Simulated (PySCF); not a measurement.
# C₂H₄BNO₂: runs on many settings, part 2 of 2

PySCF 2.14.0. Atoms count from 0.

## Step 5: NMR shieldings: B3LYP/def2-TZVPP

What the job is given:

```
{"job": {"kind": "nmr", "xc": "B3LYP", "basis": "def2-TZVPP", "pop": true}, "charge": 0, "multiplicity": 1}
O     -1.574345    -0.721366    -0.945823
B     -0.678942    -0.251224    -0.044517
O     -0.998790     0.150000     1.210163
C      0.817833    -0.131522    -0.503232
C      1.761264     0.766200     0.167721
N      1.941886    -0.420924     0.486560
H     -2.485471    -0.798526    -0.659532
H     -1.910427     0.048138     1.485887
H      1.053429    -0.405363    -1.528884
H      2.082446     1.769241     0.309128
```

Level: GIAO B3LYP/def2-TZVPP NMR shielding, non-relativistic, gas phase.

What it wrote:

```text
coarse grid: 8976 points
cycle   1  E = -308.6591849626  dE =  1.038e+00  |g| = 9.962e-01  |ddm| = 2.608e+00
cycle   2  E = -308.3839683316  dE =  2.752e-01  |g| = 1.583e+00  |ddm| = 2.075e+00
cycle   3  E = -308.8343809294  dE = -4.504e-01  |g| = 1.421e-01  |ddm| = 1.527e+00
cycle   4  E = -308.8358487595  dE = -1.468e-03  |g| = 1.151e-01  |ddm| = 1.295e-01
cycle   5  E = -308.8385822079  dE = -2.733e-03  |g| = 1.868e-02  |ddm| = 6.771e-02
cycle   6  E = -308.8386586248  dE = -7.642e-05  |g| = 3.996e-03  |ddm| = 1.663e-02
cycle   7  E = -308.8386619617  dE = -3.337e-06  |g| = 1.103e-03  |ddm| = 3.778e-03
final grid: 88520 points
cycle   8  E = -308.8338142783  dE = -8.345e-05  |g| = 5.192e-03  |ddm| = 8.597e-02
cycle   9  E = -308.8338093453  dE =  4.933e-06  |g| = 7.012e-03  |ddm| = 9.430e-03
cycle  10  E = -308.8338194544  dE = -1.011e-05  |g| = 1.764e-03  |ddm| = 5.178e-03
cycle  11  E = -308.8338200487  dE = -5.943e-07  |g| = 5.475e-04  |ddm| = 1.165e-03
cycle  12  E = -308.8338201037  dE = -5.503e-08  |g| = 1.950e-04  |ddm| = 3.881e-04
cycle  13  E = -308.8338201111  dE = -7.351e-09  |g| = 3.571e-05  |ddm| = 1.496e-04
cycle  14  E = -308.8338201112  dE = -1.739e-10  |g| = 1.497e-05  |ddm| = 2.814e-05
converged SCF energy = -308.8338201112

GIAO shielding tensors (ppm)
atom      isotropic    diamagn.    paramagn.     s11        s22        s33       span
  0 O      215.632     381.461    -165.829    126.252    255.885    264.759    138.507
  1 B       74.246     197.343    -123.097     54.445     72.567     95.727     41.282
  2 O      219.250     381.475    -162.225    133.636    259.326    264.787    131.150
  3 C      169.513     244.241     -74.729    102.441    147.183    258.913    156.471
  4 C       16.924     260.338    -243.414   -153.802     55.410    149.164    302.967
  5 N      -58.864     321.508    -380.372   -369.459    -89.478    282.346    651.805
  6 H       28.817      31.526      -2.709     23.769     24.198     38.485     14.716
  7 H       29.198      31.952      -2.754     24.037     24.660     38.898     14.862
  8 H       31.135      31.128       0.006     24.986     28.684     39.735     14.749
  9 H       21.767      29.191      -7.424     15.909     24.282     25.110      9.200
```

Wall time 61 s (1 thread of Intel Xeon at 2.50GHz, shared host); peak memory 1 GiB.

In short: σ C4 16.9, C3 169.5, O0 217.4, B1 74.2, H9 21.77, H6 29.01 ppm (means over like atoms).

## Step 6: Ultraviolet spectrum: PBE0/def2-SVPD

Settings changed since step 5:

```diff
@@ -1,2 +1,2 @@
-{"job": {"kind": "nmr", "xc": "B3LYP", "basis": "def2-TZVPP", "pop": true}, "charge": 0, "multiplicity": 1}
+{"job": {"kind": "uv", "xc": "PBE0", "basis": "def2-SVPD", "nstates": 12, "ntriplets": 5, "tda": true}, "charge": 0, "multiplicity": 1}
 O     -1.574345    -0.721366    -0.945823
```

Method: TDA PBE0/def2-SVPD, vertical, gas phase, core orbitals frozen in the response.

What it wrote:

```text
coarse grid: 8976 points
cycle   1  E = -307.9599332475  dE =  9.967e-01  |g| = 8.227e-01  |ddm| = 4.539e+00
cycle   2  E = -307.8125017366  dE =  1.474e-01  |g| = 1.209e+00  |ddm| = 2.073e+00
cycle   3  E = -308.0921846170  dE = -2.797e-01  |g| = 1.104e-01  |ddm| = 1.204e+00
cycle   4  E = -308.0934312416  dE = -1.247e-03  |g| = 8.024e-02  |ddm| = 1.845e-01
cycle   5  E = -308.0948276088  dE = -1.396e-03  |g| = 1.027e-02  |ddm| = 8.919e-02
cycle   6  E = -308.0948511150  dE = -2.351e-05  |g| = 2.818e-03  |ddm| = 1.742e-02
cycle   7  E = -308.0948528993  dE = -1.784e-06  |g| = 8.197e-04  |ddm| = 4.256e-03
final grid: 88520 points
cycle   8  E = -308.1454737015  dE = -2.816e-05  |g| = 7.591e-03  |ddm| = 6.937e-02
cycle   9  E = -308.1454621342  dE =  1.157e-05  |g| = 1.081e-02  |ddm| = 1.929e-02
cycle  10  E = -308.1454859963  dE = -2.386e-05  |g| = 1.554e-03  |ddm| = 1.054e-02
cycle  11  E = -308.1454865151  dE = -5.188e-07  |g| = 3.986e-04  |ddm| = 1.876e-03
cycle  12  E = -308.1454865466  dE = -3.148e-08  |g| = 1.157e-04  |ddm| = 5.571e-04
cycle  13  E = -308.1454865495  dE = -2.860e-09  |g| = 1.921e-05  |ddm| = 1.552e-04
cycle  14  E = -308.1454865495  dE = -5.912e-11  |g| = 1.025e-05  |ddm| = 3.537e-05
converged SCF energy = -308.1454865495

Static polarisability (au): isotropic 48.613, principal 40.635 44.823 60.380

Singlet excitations
state   eV       nm        f      main configurations
  1   5.2151    237.7   0.00189   H->L 0.96
  2   6.4537    192.1   0.00486   H->L+1 0.84, H-1->L 0.13
  3   6.6280    187.1   0.01939   H-1->L 0.72, H->L+1 0.14
  4   6.9249    179.0   0.03308   H-1->L+1 0.99
  5   7.2751    170.4   0.08377   H->L+2 0.48, H-1->L+2 0.44
  6   7.5441    164.3   0.15361   H->L+2 0.45, H-1->L+2 0.45
  7   7.8115    158.7   0.00052   H-2->L+1 0.76, H->L+3 0.19
  8   7.8791    157.4   0.00267   H->L+3 0.47, H->L+4 0.28, H-2->L+1 0.19
  9   7.9982    155.0   0.00775   H-4->L 0.84
 10   8.1202    152.7   0.00364   H-2->L 0.87
 11   8.1635    151.9   0.01964   H->L+4 0.62, H->L+3 0.25
 12   8.3098    149.2   0.00991   H-1->L+3 0.42, H-3->L+1 0.31, H-1->L+4 0.17

Triplet excitations (Tamm-Dancoff, eV): 4.3207 4.4551 6.2007 6.4364 6.6788
```

It took 36 s on 1 thread of Intel Xeon at 2.50GHz, shared host; peak memory 0.69 GiB.

Frontier orbitals and where they lie:

| orbital | eV | atoms |
| --- | --- | --- |
| HOMO−3 | -10.07 | O0 43 %, O2 43 %, B1 6 % |
| HOMO−2 | -9.64 | O2 44 %, O0 42 %, B1 8 % |
| HOMO−1 | -8.12 | N5 30 %, C3 24 %, C4 19 % |
| HOMO | -7.66 | N5 39 %, C3 30 %, C4 20 % |
| LUMO | -0.50 | C4 40 %, N5 36 %, H9 9 % |
| LUMO+1 | -0.32 | B1 34 %, O2 18 %, O0 18 % |
| LUMO+2 | 0.79 | B1 25 %, O0 13 %, C4 13 % |

With each of the 12 states as a Gaussian band of 0.4 eV half-width at 1/e, the curve within the window shown has maxima at 166 nm (ε 9,100) L/(mol cm). Beyond the last state computed it falls off for lack of states. The curve at chosen wavelengths:

nm, ε (L/mol/cm) and a bar:
```
      144        530 ##
      149       1543 #####
      154       2884 ##########
      159       5658 ####################
      164       8645 ##############################
      169       8620 ##############################
      174       6257 ######################
      179       3998 ##############
      184       2590 #########
      189       1682 ######
      194        997 ###
      199        506 ##
      204        216 #
      208         98 
      213         38 
      218         27 
      223         38 
      228         57 
      233         71 
      238         77 
      243         71 
      248         57 
      253         41 
      258         27 
      263         16 
      268          9
```

Leading natural transition orbitals of singlet state 6: the hole lies on N5 39 %; C3 23 %; C4 17 %; the particle on B1 30 %; H9 17 %; N5 14 %.

Leading natural transition orbitals of singlet state 1: the hole lies on N5 39 %; C3 32 %; C4 15 %; the particle on C4 39 %; N5 38 %; H9 15 %.

Ground-state properties from the same run:

```csv
property,computed
dipole moment (D),3.37
polarisability (Å³),7.20
HOMO–LUMO gap (eV),7.16
−ε(HOMO) (eV),7.66
```

## Step 7: Comparing the runs: NMR shifts

Isotropic shieldings (ppm) of some atoms, chosen among heavy atoms and hydrogens apart, means over like atoms, with basis size and wall time:

```
             run    C4     C3     H9     H6     O0    B1     N5  functions  time
    OLYP/cc-pVTZ  27.4  170.5  21.99  28.95  219.7  77.3  -37.5        236  92 s
B3LYP/def2-TZVPP  16.9  169.5  21.77  29.01  217.4  74.2  -58.9        242  61 s
```

## Step 8: Outcome

This closing draws on all 2 parts.

| quantity | value |
| --- | --- |
| 13C shifts against TMS (OLYP/cc-pVTZ) | 159.9, 16.8 ppm |
| 1H shifts against TMS (OLYP/cc-pVTZ, means over atoms taken as alike) | 9.83, 2.87, 0.72 ppm |
| 17O shifts against H2O (OLYP/cc-pVTZ, means over atoms taken as alike) | 118.3 ppm |
| 15N shifts against NH3 (OLYP/cc-pVTZ) | 306.9 ppm |
| shieldings of B (OLYP/cc-pVTZ) | B1 77.3 ppm |
| surface potential, least and greatest | -1.66 V and 2.74 V |
| largest coupling of the table (WP04/6-311G**) | 1J(C,H) C4–H9, 269.9 Hz |
| lowest singlet (PBE0/def2-SVPD) | 5.22 eV (238 nm), f = 0.002 |
| brightest single state of those computed | state 6, 7.54 eV, f = 0.154 |
| lowest triplet | 4.32 eV |
| range of the shielding of N5 | -58.9 to -37.5 ppm |
| property runs in this session | 5, of which 1 failed and 0 gave unsound results |

Single values in the summary come from the first run of each kind that ended normally (OLYP/cc-pVTZ; WP04/6-311G**; PBE0/def2-SVPD), which need not be the best level. At OLYP/cc-pVTZ: The largest span, 601 ppm, is at N5, where the paramagnetic term is -370 ppm. By nearest atom (OLYP/cc-pVTZ), the HOMO sits on N5 41 %; C3 30 % and the LUMO on N5 39 %; C4 39 %. Of the pairs tabulated at WP04/6-311G**, C4–H9 couples most strongly (269.9 Hz; Fermi contact 270.7 Hz). Couplings across rotatable bonds belong to this one conformer; where others are populated, the observed values are averages. The first singlet state (HOMO→LUMO 0.96) lies at 5.22 eV and is weak; of the 12 states computed, the strongest absorption comes from state 6 at 7.54 eV. The lowest triplet lies 0.89 eV below the lowest singlet. Across the 2 runs the shielding of N5 moves most, between -58.9 (B3LYP/def2-TZVPP) and -37.5 ppm (OLYP/cc-pVTZ). Couplings from bases without tight functions are rough.
